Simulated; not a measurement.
**RuS2 (CdI2 type): how the settings move a single-point run**

How sensitive is a single-point run of RuS2 (CdI2 type) to its settings? A reference run comes first, then five runs with altered input.

Method: reference: DFT PBE, scalar-relativistic, plane waves, PAW.

4 further runs of the same task are left out: 4 that didn't finish. Runs told in other sessions of the task aren't counted.

## Step 1: The structure to begin with

Symmetry: P-3m1, No. 164, trigonal system. The conventional cell has a = 3.436 Å, b = 3.436 Å, c = 5.159 Å, α = 90.00°, β = 90.00°, γ = 120.00°. Ru (site symmetry -3m) is surrounded by 6 S at 2.38 Å. Around S (site symmetry 3m) lie 3 Ru at 2.38 Å.

Structure file:

```
Ru S
1.0
     3.43633    0.00000    0.00000
    -1.71816    2.97595    0.00000
     0.00000    0.00000    5.15935
Ru S
1 2
Direct
  0.00000 0.00000 0.00000
  0.33333 0.66667 0.25378
  0.66667 0.33333 0.74622
```

## Step 2: Reference

Input file input.yaml:

```yaml
crystal:
  lattice:
    - [3.4363295606, 0.0, 0.0]
    - [-1.7181647803, 2.9759486953, 0.0]
    - [0.0, 0.0, 5.1593450393]
  atoms:
    - { symbol: Ru, position: [0.0, 0.0, 0.0], spin: 0.58 }
    - { symbol: S, position: [0.3333333333, 0.6666666667, 0.2537758778] }
    - { symbol: S, position: [0.6666666667, 0.3333333333, 0.7462241222] }
basis:
  ecutwfc: 420
  ecutrho_ratio: 4
kpoints:
  mp_grid: { grid: [12, 12, 8] }
  band_path:
    path:
      - [[0.0, 0.0, 0.0], [0.5, 0.0, 0.0], [0.33333333, 0.33333333, 0.0], [0.0, 0.0, 0.0], [0.0, 0.0, 0.5], [0.5, 0.0, 0.5], [0.33333333, 0.33333333, 0.5], [0.0, 0.0, 0.5]]
      - [[0.5, 0.0, 0.5], [0.5, 0.0, 0.0]]
      - [[0.33333333, 0.33333333, 0.5], [0.33333333, 0.33333333, 0.0]]
    npoints: 14
hamiltonian:
  xc: pbe
scf:
  occupations: { method: gaussian, width: 0.05 }
  lower_state_search: "off"
  n_extra_bands: 13
output:
  forces: true
  stress: true
  eigenvalues: true
  populations: true
  dos: { projected: true, de: 0.02, nscf_kmesh: { grid: [18, 18, 12] } }
  bader: true
  write_density: true
  write_potential: true
  elf: true
  volumetric_format: npy
magnetization:
  spin_polarized: true
checkpoint:
  read: start.run
  write: ck
  compress: false
  write_wavefunctions: false
  write_every: 100000
```

Started as:

```sh
dft run input.yaml --threads 2 --pin off --max-ram 2662MiB --backend cpu --events-out ev --progress --plain --runs-dir out
```

Excerpt of the output:

```text
[...]
Basis set: ecut = 420 eV, 1037 PW (Γ), exchange–correlation on 48×48×72 points (8 copies of the dense FFT grid, shifted against one another)
[...]
Magnetic group: BNS 164.85 (UNI 1315), of the structure as read, at distance tolerance 3.8e-5 Å
k-points: 131 of 1152
[...]
SCF iter   1: F=—  HF=-7683.344261 eV  |F-HF|=—  |Δ(HF+E_count)|=         —  Δρ=2.31e-7 (↑2.19e-7 ↓2.31e-7)  dr2=9.78e-11  dr2_m=1.91e-12  M=0.829 μB ∫|m|=0.837 μB  β_m=0.30  ethr=2.32e-7  ⟨swp⟩=3.0  Hψ=56928  notcnv=0
[...]
preconditioner: auto → Kerker (q_TF=auto, 2.455 Å⁻¹)  [metal: Δε(μ)=0.003 eV  Ē_g=14.058 eV  σ=0.050 eV  W_gap=0.03  n_scr=22 (ndim 8)  ℏωp=22.9 eV  f_vac=0.006  D(μ)=3.34/eV (n_scr^D=34)]
[...]
SCF iter   2: F=-7683.344261 eV  HF=-7683.344261 eV  |F-HF|=6.37e-12  |Δ(HF+E_count)|=   9.62e-9  Δρ=7.74e-8 (↑3.30e-8 ↓7.74e-8)  dr2=7.72e-12  dr2_m=4.29e-13  M=0.829 μB ∫|m|=0.837 μB  ethr=1.00e-12  ⟨swp⟩=9.1  Hψ=34835  notcnv=0
[...]
SCF converged after 2 iterations
Magnetization: 0.8291 μB (14.4146 up, 13.5854 down)
[...]
Free energy (F): -7683.344261 eV
[...]
E sigma→0 (E₀):  -7683.342177 eV
[...]
Fermi energy:    10.447661 eV
[...]
  P = ⅓ Tr σ = 0.0174 GPa (0.174 kbar)
[...]
```

Wall time 29 s (2 threads of Arm Neoverse V2, shared host); peak memory 0.77 GiB.

## Step 3: Changing settings: mixing.algorithm msr1, mixing.beta 0.5, mixing.ndim 4, n_extra_bands 32, lower_state_search left out

Input file input.yaml:

```yaml
crystal:
  lattice:
    - [3.436329560626, 0.0, 0.0]
    - [-1.718164780313, 2.975948695278, 0.0]
    - [0.0, 0.0, 5.1593450393]
  atoms:
    - { symbol: Ru, position: [0.0, 0.0, 0.0], spin: 2.0 }
    - { symbol: S, position: [0.3333333333333, 0.6666666666667, 0.2537758778] }
    - { symbol: S, position: [0.6666666666667, 0.3333333333333, 0.7462241222] }
basis:
  ecutwfc: 420
  ecutrho_ratio: 4
kpoints:
  mp_grid: { grid: [12, 12, 8] }
hamiltonian:
  xc: pbe
scf:
  occupations: { method: gaussian, width: 0.05 }
  mixing: { algorithm: msr1, beta: 0.5, ndim: 4 }
  n_extra_bands: 32
output:
  forces: true
  stress: true
magnetization:
  spin_polarized: true
```

Started as:

```sh
dft run input.yaml --threads 2 --pin off --max-ram 2662MiB --backend cpu --events-out ev --progress --plain --runs-dir out
```

The program printed, shortened:

```text
Warning: RAYON_NUM_THREADS=2 ignored (pool sized by the plan → 2); use --threads N
scf.n_extra_bands = 32 over 14 filled bands (N_el = 28.0): the run solves 46 bands
[...]
Pseudopotentials: kind: paw
Pseudopotential: Ru, paw, valence charge 16, recommended cutoff 420 eV (normal), Ru.paw
Pseudopotential: S, paw, valence charge 6, recommended cutoff 420 eV (normal), S.paw
Functional definition: PBE
[...]
Crystal: 3 atoms, lattice volume = 52.761 Å³
Basis set: ecut = 420 eV, 1037 PW (Γ), exchange–correlation on 48×48×72 points (8 copies of the dense FFT grid, shifted against one another)
Bands: 46, of which v1, the nominal top of the filled ones, is band 14 counted from 1 (13 counted from 0)
Symmetry: 12 space group operations
Space group: P-3m1 (ITA 164), of the structure as read, at distance tolerance 3.8e-5 Å
Magnetic group: BNS 164.85 (UNI 1315), of the structure as read, at distance tolerance 3.8e-5 Å
k-points: 131 of 1152
[...]
Starting moments: Σ|m| = 2 μB on 1 of 3 sites
[...]
SCF iter   1: F=—  HF=-7684.341780 eV  |F-HF|=—  |Δ(HF+E_count)|=         —  Δρ=6.02e-2 (↑6.02e-2 ↓2.15e-2)  dr2=2.92e0  dr2_m=3.48e-1  M=1.083 μB ∫|m|=1.089 μB  β_m=0.50  ethr=3.10e-3  ⟨swp⟩=5.3  Hψ=55480  notcnv=0  defer=4223
[...]
spin=Collinear: Kerker preconditioning applied to the charge; magnetization (m = ρ↑ − ρ↓) channel mixes plain (no charge-response kernel on spin).
[...]
SCF iter  13: F=-7683.344261 eV  HF=-7683.344261 eV  |F-HF|=1.06e-10  |Δ(HF+E_count)|=   2.50e-8  Δρ=1.33e-6 (↑8.11e-7 ↓1.33e-6)  dr2=1.50e-9  dr2_m=9.68e-11  M=0.829 μB ∫|m|=0.837 μB  ethr=7.44e-11  ⟨swp⟩=1.5  Hψ=28872  notcnv=0
[...]
SCF converged after 13 iterations
Magnetization: 0.8291 μB (14.4146 up, 13.5854 down)
Absolute magnetization: 0.8367 μB (∫|ρ↑−ρ↓|, with the PAW one-centre terms)
Spin contamination: 0.0048 ħ² per cell (⟨S²⟩ above its minimum at these occupations)
Per-site moments (μB) at R_I (Å): [(0.529691609227628, 0.9805388008724469), (0.0713165798110841, 0.9805388008724472), (0.07131657981108404, 0.9805388008724469)]
Free energy (F): -7683.344261 eV
[...]
E sigma→0 (E₀):  -7683.342177 eV
Entropy (-TS):   -0.004169 eV (-1.390 meV/atom)
Fermi energy:    10.447645 eV
[...]
--- Forces (eV/Å), atoms counted from 1 ---
  atom   1  Ru    -0.00000000    -0.00000000     0.00000000
  atom   2  S     -0.00000000     0.00000000     0.00172180
  atom   3  S      0.00000000    -0.00000000    -0.00172180
[...]
--- Stress (GPa, compression-positive) ---
        0.012006      -0.000000       0.000000
       -0.000000       0.012006       0.000000
       -0.000000       0.000000       0.027926
  P = ⅓ Tr σ = 0.0173 GPa (0.173 kbar)
```

Run time: 13 s. Hardware: 2 threads of Arm Neoverse V2, shared host; peak memory 0.67 GiB.

The changed input (mixing, band count and search for lower states) leaves the energy the same to the digits printed.

## Step 4: Variant: ecutwfc 22.0 Ry, accuracy high, lower_state_search left out

Input file input.yaml:

```yaml
crystal:
  lattice:
    - [3.436329560626, 0.0, 0.0]
    - [-1.718164780313, 2.975948695278, 0.0]
    - [0.0, 0.0, 5.1593450393]
  atoms:
    - { symbol: Ru, position: [0.0, 0.0, 0.0], spin: 2.0 }
    - { symbol: S, position: [0.3333333333333, 0.6666666666667, 0.2537758778] }
    - { symbol: S, position: [0.6666666666667, 0.3333333333333, 0.7462241222] }
basis:
  ecutwfc: "22.0 Ry"
  ecutrho_ratio: 4
kpoints:
  mp_grid: { grid: [12, 12, 8] }
hamiltonian:
  xc: pbe
scf:
  occupations: { method: gaussian, width: 0.05 }
output:
  forces: true
  stress: true
  write_density: true
  write_potential: true
  elf: true
  volumetric_format: npy
magnetization:
  spin_polarized: true
accuracy: high
```

Started as:

```sh
dft run input.yaml --threads 2 --pin off --max-ram 2662MiB --backend cpu --events-out ev --progress --plain --runs-dir out
```

The program printed, shortened:

```text
Warning: basis.ecutwfc = 299.325248705868 eV is below the records' recommended 420 eV, and the density's cutoff is lower with it unless basis.ecutrho_ratio is high enough to keep the records' density cutoff: compare with a run at a higher cutoff
Warning: basis.ecutrho_ratio = 4 (ecutrho = 1197.300994823472 eV) is below the records' recommended 1680 eV
Warning: RAYON_NUM_THREADS=2 ignored (pool sized by the plan → 2); use --threads N
[...]
Pseudopotentials: kind: paw
Pseudopotential: Ru, paw, valence charge 16, recommended cutoff 420 eV (normal), Ru.paw
Pseudopotential: S, paw, valence charge 6, recommended cutoff 420 eV (normal), S.paw
Functional definition: PBE
[...]
Crystal: 3 atoms, lattice volume = 52.761 Å³
Basis set: ecut = 299.325248705868 eV, 627 PW (Γ), exchange–correlation on 48×48×72 points (8 copies of the dense FFT grid, shifted against one another)
Bands: 19, of which v1, the nominal top of the filled ones, is band 14 counted from 1 (13 counted from 0)
Symmetry: 12 space group operations
[...]
SCF converged after 15 iterations
Magnetization: 0.8218 μB (14.4109 up, 13.5891 down)
Absolute magnetization: 0.8295 μB (∫|ρ↑−ρ↓|, with the PAW one-centre terms)
Spin contamination: 0.0048 ħ² per cell (⟨S²⟩ above its minimum at these occupations)
Per-site moments (μB) at R_I (Å): [(0.5253293682378931, 0.9805388008724469), (0.0708829708265461, 0.9805388008724472), (0.07088297082654606, 0.9805388008724469)]
Free energy (F): -7683.146462 eV
[...]
E sigma→0 (E₀):  -7683.144355 eV
Entropy (-TS):   -0.004214 eV (-1.405 meV/atom)
Fermi energy:    10.444734 eV
[...]
--- Forces (eV/Å), atoms counted from 1 ---
  atom   1  Ru    -0.00000000    -0.00000000     0.00000000
  atom   2  S     -0.00000000     0.00000000     0.02452044
  atom   3  S      0.00000000    -0.00000000    -0.02452044
[...]
--- Stress (GPa, compression-positive) ---
        0.251326      -0.000000       0.000000
       -0.000000       0.251326      -0.000000
       -0.000000       0.000000       0.116130
  P = ⅓ Tr σ = 0.2063 GPa (2.063 kbar)
--- Band table (eV; the first three rows and the last of 262) ---
  k-point 0 ↑: bands = ["-62.5561", "-32.5518", "-32.5435", "-32.5435", "-4.1623", "-1.7305", "4.0425", "5.5060", "5.5060", "8.4931", "8.4931", "9.7380", "10.0194", "10.0194", "10.7440", "13.2112", "13.2112", "15.8863", "17.5374"]
[...]
```

It took 8.1 s on 2 threads of Arm Neoverse V2, shared host; peak memory 0.4 GiB.

Changing the cutoff, accuracy level and search for lower states moves the energy by +65.9 meV/atom, and the largest force goes from 0.00 to 0.02 eV/Å. The log warns that the cutoff is under what these potentials recommend, so the shift holds truncation error.

(Part 1 of 2 ends here.)
